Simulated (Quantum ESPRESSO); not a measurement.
Crystal: SiTe.

```
CELL_PARAMETERS angstrom
3.76795 0.00000 0.00000
0.00000 3.76795 0.00000
0.00000 0.00000 3.76795
ATOMIC_POSITIONS crystal
Si 0.00000 0.00000 0.00000
Te 0.50000 0.50000 0.50000
```

The cell was built by a generator and needn't be a form met in nature.

```yaml
Program: Quantum ESPRESSO 7.5
Task: phonons
Functional: AM05
Potentials_or_basis: PseudoDojo 0.4.1 SR PBE standard
Cutoff: 1088 eV
Density_cutoff: 4354 eV
k_mesh: 6 × 6 × 6, shifted
Occupations: fermi-dirac, width 0.05 eV
Spin: no spin polarisation
Mixing_beta: 0.5
Most_SCF_iterations: 120
SCF_threshold: 4e-10 Ry
```

The cell and the atoms were relaxed first, to 20.72 Å³/atom (a = 3.460 Å, b = 3.460 Å, c = 3.460 Å, α = 90.00°, β = 90.00°, γ = 90.00°), and the response was taken there.

**Question.** Which optical modes does the crystal have at the zone centre, and which show in infrared and Raman spectra?

**Answer.** The optical modes are T1u. Infrared active: T1u. None is Raman active.

Optical modes at Γ, degenerate ones joined:
```csv
cm⁻¹,components,symmetry,active in
97,3,T1u,IR
```

Caveat: the mesh is thin for the phonons of a metal; the potentials were made for another functional, which shifts forces and pressure; the volume moved by over 15 % at a fixed basis, so the end points are rough.

Time and hardware: the AM05 phonon run behind this needed 7.6 min of wall time on one thread of Intel Xeon at 2.5 GHz (Skylake/Cascade Lake). The host was shared with other jobs.
